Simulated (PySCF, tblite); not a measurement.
# C₆H₁₃B₂NS: geometry, infrared bands and NMR shifts

Aim: predict the infrared bands and NMR shifts of C₆H₁₃B₂NS (`BNB(CC#CC)SCC`).

Computed with tblite 0.8.0 and PySCF 2.14.0, with density-fitted response routines of our own, on a single molecule in the gas phase. Atoms count from 0, in the outputs and in this text.

## 1. The starting structure

23 atoms, charge 0, multiplicity 1; geometry from: force field or distance geometry start.

Bonds of the start (Å): B0–N1 1.53, N1–B2 1.53, B2–C3 1.61, C3–C4 1.48, C4–C5 1.20, C5–C6 1.46, B2–S7 1.89, S7–C8 1.82, C8–C9 1.51, B0–H10 1.18, B0–H11 1.19, N1–H12 1.05, C3–H13 1.11, C3–H14 1.11, C6–H15 1.10, C6–H16 1.11, C6–H17 1.11, C8–H18 1.11, C8–H19 1.12, C9–H20 1.10, C9–H21 1.12, C9–H22 1.12.

## 2. Geometry optimisation with GFN2-xTB

Job settings and geometry (Å):

```
{"job": {"kind": "relax", "xc": "GFN2-xTB", "basis": "xTB"}, "charge": 0, "multiplicity": 1}
B     -0.091500     2.859600     0.833800
N      0.456500     2.767500    -0.588400
B      0.203500     1.350200    -1.100500
C     -1.274500     0.949300    -1.582400
C     -1.763100    -0.188500    -0.772000
C     -2.167200    -1.117100    -0.126900
C     -2.640200    -2.241900     0.669500
S      1.648700     0.183800    -1.432500
C      1.697000    -0.498000     0.258600
C      2.764500    -1.565400     0.360900
H      0.304400     2.160800     1.695100
H     -0.881700     3.708100     1.098600
H      1.490600     2.885400    -0.486300
H     -1.245800     0.655100    -2.648300
H     -1.968200     1.809100    -1.443700
H     -3.141000    -2.981100     0.022200
H     -3.363600    -1.878300     1.434700
H     -1.782900    -2.732600     1.183400
H      0.711300    -0.942000     0.525600
H      1.928500     0.321200     0.982700
H      2.545000    -2.388200    -0.343200
H      3.761100    -1.128100     0.115400
H      2.804000    -1.961900     1.402500
```

On the command line:

```console
OMP_NUM_THREADS=1 python probes_run.py task.json out
```

The driver reads the jobs from task.json and runs them one after another.

Log:

```text
step      E/eV     max force
  0    -763.34794    3.347
  1    -763.64580    2.319
  2    -763.68959    5.803
  3    -763.82702    2.603
  4    -763.87839    0.883
  5    -763.89989    0.450
  6    -763.92506    0.452
  7    -763.94677    0.515
  8    -763.98003    0.544
  9    -764.01625    0.534
 10    -764.05880    0.631
 11    -764.10789    0.795
 12    -764.16785    0.895
 13    -764.24097    0.884
 14    -764.33633    0.819
 15    -764.42586    0.569
 16    -764.48570    0.592
 17    -764.54200    0.587
 18    -764.55207    0.774
 19    -764.61225    0.465
 20    -764.63585    0.391
 21    -764.67669    0.282
 22    -764.69482    0.363
 23    -764.71608    0.453
 24    -764.73276    0.333
 25    -764.75035    0.275
 26    -764.76745    0.312
 27    -764.78930    0.344
 28    -764.81245    0.383
 29    -764.84059    0.369
 30    -764.86979    0.345
 31    -764.89822    0.311
 32    -764.91571    0.394
 33    -764.92604    0.649
 34    -764.94482    0.339
 35    -764.95635    0.190
 36    -764.96619    0.196
 37    -764.97144    0.168
 38    -764.97536    0.125
 39    -764.97833    0.096
 40    -764.98088    0.095
 41    -764.98261    0.081
 42    -764.98381    0.068
 43    -764.98492    0.070
 44    -764.98629    0.070
 45    -764.98787    0.097
 46    -764.98932    0.084
 47    -764.99069    0.077
 48    -764.99213    0.082
 49    -764.99370    0.085
 50    -764.99526    0.083
 51    -764.99663    0.079
 52    -764.99786    0.081
 53    -764.99920    0.091
 54    -765.00077    0.089
 55    -765.00257    0.100
 56    -765.00454    0.111
 57    -765.00674    0.130
 58    -765.00952    0.155
 59    -765.01322    0.134
 60    -765.01742    0.162
 61    -765.02104    0.147
 62    -765.02398    0.126
 63    -765.02680    0.127
 64    -765.02978    0.125
 65    -765.03338    0.150
 66    -765.03570    0.222
 67    -765.04021    0.151
 68    -765.04377    0.121
 69    -765.05139    0.227
 70    -765.05614    0.225
 71    -765.06215    0.199
 72    -765.06538    0.276
 73    -765.06938    0.141
 74    -765.07231    0.224
 75    -765.07832    0.170
 76    -765.08766    0.147
 77    -765.09387    0.346
 78    -765.09848    0.167
 79    -765.10225    0.138
 80    -765.10579    0.211
 81    -765.10865    0.136
 82    -765.11122    0.102
 83    -765.11350    0.141
 84    -765.11548    0.102
 85    -765.11841    0.139
 86    -765.12232    0.146
 87    -765.12453    0.131
 88    -765.12680    0.095
 89    -765.12931    0.093
 90    -765.13123    0.094
 91    -765.13319    0.095
 92    -765.13498    0.077
 93    -765.13694    0.077
 94    -765.13855    0.079
 95    -765.13980    0.082
 96    -765.14070    0.065
 97    -765.14167    0.073
 98    -765.14301    0.101
 99    -765.14406    0.088
100    -765.14516    0.071
101    -765.14624    0.074
102    -765.14762    0.107
103    -765.14967    0.139
104    -765.15258    0.138
105    -765.15606    0.121
106    -765.15892    0.171
107    -765.16204    0.174
108    -765.16459    0.156
109    -765.16719    0.269
110    -765.17107    0.107
111    -765.17377    0.198
112    -765.17677    0.128
113    -765.17847    0.092
114    -765.18062    0.144
115    -765.18253    0.148
116    -765.18499    0.128
117    -765.18720    0.112
118    -765.18908    0.123
119    -765.19141    0.101
120    -765.19360    0.090
121    -765.19491    0.090
122    -765.19628    0.075
123    -765.19753    0.076
124    -765.19915    0.100
125    -765.20128    0.107
126    -765.20380    0.112
127    -765.20644    0.098
128    -765.20885    0.144
129    -765.21053    0.113
130    -765.21214    0.098
131    -765.21321    0.055
132    -765.21411    0.055
133    -765.21468    0.061
134    -765.21562    0.068
135    -765.21642    0.069
136    -765.21704    0.088
137    -765.21802    0.061
138    -765.21886    0.045
139    -765.21979    0.044
140    -765.22029    0.047
141    -765.22089    0.048
142    -765.22136    0.050
143    -765.22180    0.050
144    -765.22223    0.051
145    -765.22274    0.072
146    -765.22331    0.070
147    -765.22371    0.052
148    -765.22397    0.029
149    -765.22413    0.027
150    -765.22425    0.024
151    -765.22438    0.023
152    -765.22455    0.023
153    -765.22474    0.026
154    -765.22493    0.026
155    -765.22508    0.031
156    -765.22522    0.033
157    -765.22541    0.033
158    -765.22564    0.032
159    -765.22587    0.026
160    -765.22602    0.020
161    -765.22609    0.014
162    -765.22614    0.016
163    -765.22618    0.014
164    -765.22625    0.014
165    -765.22631    0.014
166    -765.22638    0.020
167    -765.22645    0.023
168    -765.22654    0.021
169    -765.22666    0.025
170    -765.22677    0.024
171    -765.22685    0.022
172    -765.22691    0.016
173    -765.22696    0.016
174    -765.22703    0.019
175    -765.22712    0.022
176    -765.22723    0.022
177    -765.22737    0.031
178    -765.22752    0.043
179    -765.22773    0.052
180    -765.22805    0.060
181    -765.22845    0.058
182    -765.22885    0.046
183    -765.22916    0.032
184    -765.22939    0.038
185    -765.22959    0.039
186    -765.22981    0.037
187    -765.23005    0.037
188    -765.23029    0.041
189    -765.23054    0.051
190    -765.23083    0.057
191    -765.23114    0.048
192    -765.23149    0.041
193    -765.23197    0.040
194    -765.23252    0.045
195    -765.23301    0.099
196    -765.23356    0.061
197    -765.23426    0.069
198    -765.23497    0.057
199    -765.23543    0.061
200    -765.23579    0.050
201    -765.23614    0.036
202    -765.23655    0.043
203    -765.23674    0.032
204    -765.23698    0.029
205    -765.23714    0.023
206    -765.23725    0.034
207    -765.23740    0.028
208    -765.23756    0.048
209    -765.23773    0.026
210    -765.23792    0.026
211    -765.23814    0.034
212    -765.23844    0.082
213    -765.23877    0.040
214    -765.23922    0.077
215    -765.23922    0.077
216    -765.23999    0.041
217    -765.24043    0.056
218    -765.24133    0.057
219    -765.24157    0.038
220    -765.24203    0.035
221    -765.24236    0.065
222    -765.24258    0.037
223    -765.24271    0.044
224    -765.24283    0.018
225    -765.24295    0.020
226    -765.24316    0.047
227    -765.24325    0.021
228    -765.24333    0.039
229    -765.24344    0.028
230    -765.24357    0.035
231    -765.24372    0.024
232    -765.24385    0.018
233    -765.24397    0.031
234    -765.24407    0.031
235    -765.24418    0.024
236    -765.24430    0.021
237    -765.24441    0.024
238    -765.24452    0.031
239    -765.24461    0.027
240    -765.24470    0.019
241    -765.24478    0.022
242    -765.24487    0.026
243    -765.24497    0.026
244    -765.24506    0.025
245    -765.24512    0.017
246    -765.24518    0.017
247    -765.24524    0.017
248    -765.24529    0.017
249    -765.24535    0.015
250    -765.24542    0.017
251    -765.24550    0.020
252    -765.24561    0.024
253    -765.24576    0.034
254    -765.24592    0.043
255    -765.24609    0.042
256    -765.24626    0.035
257    -765.24643    0.028
258    -765.24660    0.031
259    -765.24675    0.028
260    -765.24688    0.026
261    -765.24702    0.032
262    -765.24718    0.032
263    -765.24736    0.027
264    -765.24751    0.027
265    -765.24766    0.025
266    -765.24781    0.026
267    -765.24802    0.026
268    -765.24819    0.030
269    -765.24842    0.030
270    -765.24860    0.028
271    -765.24875    0.027
272    -765.24884    0.022
273    -765.24892    0.017
274    -765.24899    0.016
275    -765.24903    0.011
276    -765.24905    0.009
```

Run time: 2.3 s. Hardware: 1 thread of Arm Neoverse V2, shared host.

The steps of the relaxation: (not every step is listed)

```
step  energy from step 0 (eV)  largest force (eV/Å)
   0                   0.0000                3.3472
   1                  -0.2979                2.3193
   2                  -0.3416                5.8029
   3                  -0.4791                2.6030
   4                  -0.5304                0.8834
   5                  -0.5520                0.4499
   6                  -0.5771                0.4521
   7                  -0.5988                0.5153
   8                  -0.6321                0.5443
  34                  -1.5969                0.3385
  60                  -1.6695                0.1616
  86                  -1.7744                0.1464
 112                  -1.8288                0.1278
 138                  -1.8709                0.0448
 164                  -1.8783                0.0143
 190                  -1.8829                0.0570
 216                  -1.8921                0.0407
 242                  -1.8969                0.0263
 268                  -1.9003                0.0301
 271                  -1.9008                0.0274
 272                  -1.9009                0.0223
 273                  -1.9010                0.0169
 274                  -1.9011                0.0157
 275                  -1.9011                0.0112
 276                  -1.9011                0.0092
```

Close pairs (by a distance rule), those that changed most:

```
  bond  before (Å)  after (Å)  change (Å)
 B0–N1       1.527      1.406      -0.121
 N1–B2       1.528      1.423      -0.105
 B2–S7       1.887      1.796      -0.090
N1–H12       1.046      1.012      -0.034
C9–H21       1.116      1.087      -0.029
C9–H22       1.115      1.088      -0.027
C8–H19       1.118      1.091      -0.027
 C3–C4       1.480      1.455      -0.025
```

The next job starts from the end point, and lists it.

[end of part 1 of 2]
